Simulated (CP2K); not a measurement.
# C2H3BF2Ge (SMILES [F][GeH2][B]1C=C1F): a first try and a second

Aim: energy and gradient of C2H3BF2Ge at AM1.

The calculation is run with CP2K 2026.2.

4 further runs of the same task are left out: 1 that didn't finish, 3 set aside as unsound or not needed.

## Step 1: Starting point

C2H3BF2Ge has 9 atoms, charge 0, and is taken as a singlet. As SMILES, `[F][GeH2][B]1C=C1F`. The shape comes from a force field and isn't a relaxed structure.

Bond lengths: F1–Ge2 1.702 Å, Ge2–B3 2.016 Å, B3–C4 1.558 Å, B3–C5 1.491 Å, C4–C5 1.427 Å, C5–F6 1.384 Å, Ge2–H7 1.571 Å, Ge2–H8 1.534 Å, C4–H9 1.004 Å. Some angles: F1–Ge2–B3 110.0°, Ge2–B3–C4 150.3°, Ge2–B3–C5 152.7°, C4–B3–C5 55.8°, B3–C4–C5 59.7°, B3–C5–C4 64.5°, B3–C5–F6 147.7°, C4–C5–F6 147.7°, F1–Ge2–H7 109.0°, F1–Ge2–H8 111.1°.

## Step 2: First attempt

Contents of molecule.inp:

```
&GLOBAL
 PROJECT_NAME molecule
 RUN_TYPE ENERGY_FORCE
 PRINT_LEVEL MEDIUM
&END GLOBAL

&FORCE_EVAL
 METHOD QS
 &DFT
  CHARGE 0
  MULTIPLICITY 1
  # Quickstep
  &QS
   METHOD AM1
   EPS_DEFAULT 1.0E-10
   &SE
    &COULOMB
     CUTOFF [angstrom] 50
     RC_RANGE [angstrom] 0
    &END COULOMB
    &EXCHANGE
     CUTOFF [angstrom] 50
     RC_RANGE [angstrom] 0
    &END EXCHANGE
   &END SE
  &END QS
  &POISSON
   PERIODIC NONE
   POISSON_SOLVER ANALYTIC
  &END POISSON
  &SCF
   SCF_GUESS ATOMIC
   EPS_SFC 1.0E-07
   MAX_SCF 50
   &OT ON
    MINIMIZER DIIS
    PRECONDITIONER FULL_ALL
   &END OT
   &OUTER_SCF
    EPS_SCF 1.0E-07
    MAX_SCF 8
   &END OUTER_SCF
  &END SCF
  &PRINT
   &MOMENTS
    PERIODIC F
    REFERENCE COM
    MAX_MOMENT 1
   &END MOMENTS
   &MO_CUBES
    NLUMO 5
    NHOMO -1
    WRITE_CUBE F
   &END MO_CUBES
   &HIRSHFELD OFF
   &END HIRSHFELD
  &END PRINT
 &END DFT
 &SUBSYS
  # vacuum box
  &CELL
   ABC [angstrom] 12 13.5 12
   PERIODIC NONE
  &END CELL
  &COORD
   F     -2.217700    -0.855300     1.411300
   Ge    -0.695300    -1.300100     0.792900
   B      0.103300     0.234100    -0.241900
   C      1.145500     0.780400    -1.262400
   C      0.388400     1.681400    -0.455600
   F      0.141000     2.990100    -0.079800
   H      0.252800    -1.675400     1.987600
   H     -0.814800    -2.500600    -0.154600
   H      1.785200     0.599000    -2.014500
  &END COORD
  &TOPOLOGY
   &CENTER_COORDINATES
   &END CENTER_COORDINATES
  &END TOPOLOGY
 &END SUBSYS
 # extra output
 &PRINT
  &FORCES ON
  &END FORCES
 &END PRINT
&END FORCE_EVAL
```

On the command line:

```bash
$ OMP_NUM_THREADS=1 cp2k.psmp molecule.inp > molecule.out
```

Standard output:

```text
Possible matches for unknown keyword

 EPS_SFC

   keyword EPS_SCF in section %__ROOT__%FORCE_EVAL%DFT%SCF score:  108
   keyword EPS_SCF in section %__ROOT__%FORCE_EVAL%DFT%XAS%SCF score:  108
   keyword EPS_LUMO in section %__ROOT__%FORCE_EVAL%DFT%SCF score:  106
   keyword EPS_DIIS in section %__ROOT__%FORCE_EVAL%DFT%SCF score:  106
   keyword EPS_LUMO in section %__ROOT__%FORCE_EVAL%DFT%XAS%SCF score:  106

 *******************************************************************************
 *   ___                                                                       *
 *  /   \                                                                      *
 * [ABORT]                                                                     *
 *  \___/             found an unknown keyword EPS_SFC in section SCF          *
 *    |                                                                        *
 *  O/|                                                                        *
 * /| |                                                                        *
 * / \                                               input/input_parsing.F:253 *
 *******************************************************************************

 ===== Routine Calling Stack =====

            5 section_vals_parse
            4 section_vals_parse
            3 section_vals_parse
            2 section_vals_parse
            1 read_input
```

Run time: 0.95 s. Hardware: 1 thread of Intel Xeon 6975P-C (Granite Rapids), shared host; peak memory 0.16 GiB.

## Step 3: Diagnosis

The input was rejected.

The log says `\___/             found an unknown keyword EPS_SFC in section SCF`. The fault: the input text is malformed or holds a word that the program doesn't know.

## Step 4: Second attempt

Contents of mol.inp:

```
&GLOBAL
 PROJECT mol
 RUN_TYPE ENERGY_FORCE
 PRINT_LEVEL MEDIUM
&END GLOBAL

&FORCE_EVAL
 METHOD QS
 &DFT
  CHARGE 0
  MULTIPLICITY 1
  &QS
   METHOD AM1
   EPS_DEFAULT 1.0E-10
   &SE
    &COULOMB
     CUTOFF [angstrom] 50
     RC_RANGE [angstrom] 0
    &END COULOMB
    &EXCHANGE
     CUTOFF [angstrom] 50
     RC_RANGE [angstrom] 0
    &END EXCHANGE
   &END SE
  &END QS
  &POISSON
   PERIODIC NONE
   POISSON_SOLVER ANALYTIC
  &END POISSON
  &SCF
   SCF_GUESS ATOMIC
   EPS_SCF 1.0E-07
   MAX_SCF 50
   &OT ON
    MINIMIZER DIIS
    PRECONDITIONER FULL_ALL
   &END OT
   &OUTER_SCF
    EPS_SCF 1.0E-07
    MAX_SCF 8
   &END OUTER_SCF
  &END SCF
  &PRINT
   &MOMENTS
    PERIODIC F
    REFERENCE COM
    MAX_MOMENT 1
   &END MOMENTS
   &MO_CUBES
    NLUMO 5
    NHOMO -1
    WRITE_CUBE F
   &END MO_CUBES
   &HIRSHFELD OFF
   &END HIRSHFELD
  &END PRINT
 &END DFT
 &SUBSYS
  &CELL
   ABC [angstrom] 12 13.5 12
   PERIODIC NONE
  &END CELL
  &COORD
   F     -2.217700    -0.855300     1.411300
   Ge    -0.695300    -1.300100     0.792900
   B      0.103300     0.234100    -0.241900
   C      1.145500     0.780400    -1.262400
   C      0.388400     1.681400    -0.455600
   F      0.141000     2.990100    -0.079800
   H      0.252800    -1.675400     1.987600
   H     -0.814800    -2.500600    -0.154600
   H      1.785200     0.599000    -2.014500
  &END COORD
  &TOPOLOGY
   &CENTER_COORDINATES
   &END CENTER_COORDINATES
  &END TOPOLOGY
 &END SUBSYS
 &PRINT
  &FORCES ON
  &END FORCES
 &END PRINT
&END FORCE_EVAL
```

On the command line:

```bash
$ OMP_NUM_THREADS=1 cp2k.psmp -i mol.inp > mol.out 2>&1
```

Standard output:

```text
CP2K| version string:                                       CP2K version 2026.2
[...]
 GLOBAL| Method name                                                        CP2K
[...]
 GLOBAL| Run type                                                   ENERGY_FORCE
[...]
                             - Atoms:                                          9
[...]
                             - Spherical basis functions:                     27
[...]
 Number of electrons:                                                         32
[...]
     1 OT DIIS     0.15E+00    0.0     0.40896264       -45.2590549154 -4.53E+01
[...]
    12 OT DIIS     0.15E+00    0.0     0.00000008       -52.0406932774 -4.52E-12
  *** SCF run converged in    12 steps ***
  Core-core repulsion energy [eV]:                           2108.10158477096820
  Core Hamiltonian energy [eV]:                             -2315.29033622474208
  Two-electron integral energy [eV]:                        -2417.82105895917630
  Electronic energy [eV]:                                   -3524.20086570433068
  Total energy [eV]:                                        -1416.09928093336225
  Atomic reference energy [eV]:                              1415.83072374224162
  Heat of formation [kcal/mol]:                                -6.19307644210945
[...]
 SE_DIPOLE| Moment [Debye]         -1.54686452       2.10916431       0.77121296
 SE_DIPOLE| Derivative [a.u.]       0.00000000       0.00000000       0.00000000
 *** WARNING in qs_scf_post_se.F:140 :: Printing of MO cube files not ***
 *** implemented for Semi-Empirical method.                           ***
 ENERGY| Total FORCE_EVAL ( QS ) energy [hartree]            -52.040693277426911
 FORCES| Atomic forces [hartree/bohr]
 FORCES|   Atom     x               y               z               |f|
 FORCES|      1 -4.47910329E-03  3.75071331E-04  1.03131007E-03   4.61157731E-03
 FORCES|      2  2.48125947E-02  1.37677193E-02 -1.07040114E-02   3.03280532E-02
 FORCES|      3  2.00354185E-02 -1.16287195E-02 -1.01936597E-02   2.53092041E-02
 FORCES|      4 -1.11083265E-01  4.22194112E-02  1.08691406E-01   1.61045932E-01
 FORCES|      5  2.12450211E-02  2.67262366E-02 -1.25104567E-02   3.63614379E-02
 FORCES|      6  2.15669914E-02 -7.35225426E-02 -3.11726390E-02   8.27189991E-02
 FORCES|      7 -6.20948258E-03  4.26115628E-03 -4.48153329E-03   8.76351912E-03
 FORCES|      8 -4.47964053E-03 -2.23193843E-04 -8.88925899E-04   4.57243743E-03
 FORCES|      9  3.85914659E-02 -1.97513878E-03 -3.97714902E-02   5.54524468E-02
 FORCES| Sum    -3.81639165E-16 -7.49400542E-16  4.99600361E-16
 FORCES| Total atomic force                                       9.78187173E-16
[...]
```

Wall time 1.3 s (1 thread of Intel Xeon 6975P-C (Granite Rapids), shared host); peak memory 0.18 GiB.

## Step 5: What came out

At AM1:

| quantity | value |
| --- | --- |
| total energy | -52.04069 Eh |
| dipole moment | 2.73 D |
| heat of formation at this unrelaxed shape | -6.2 kcal/mol |
| largest force on an atom | 8.281 eV/Å |

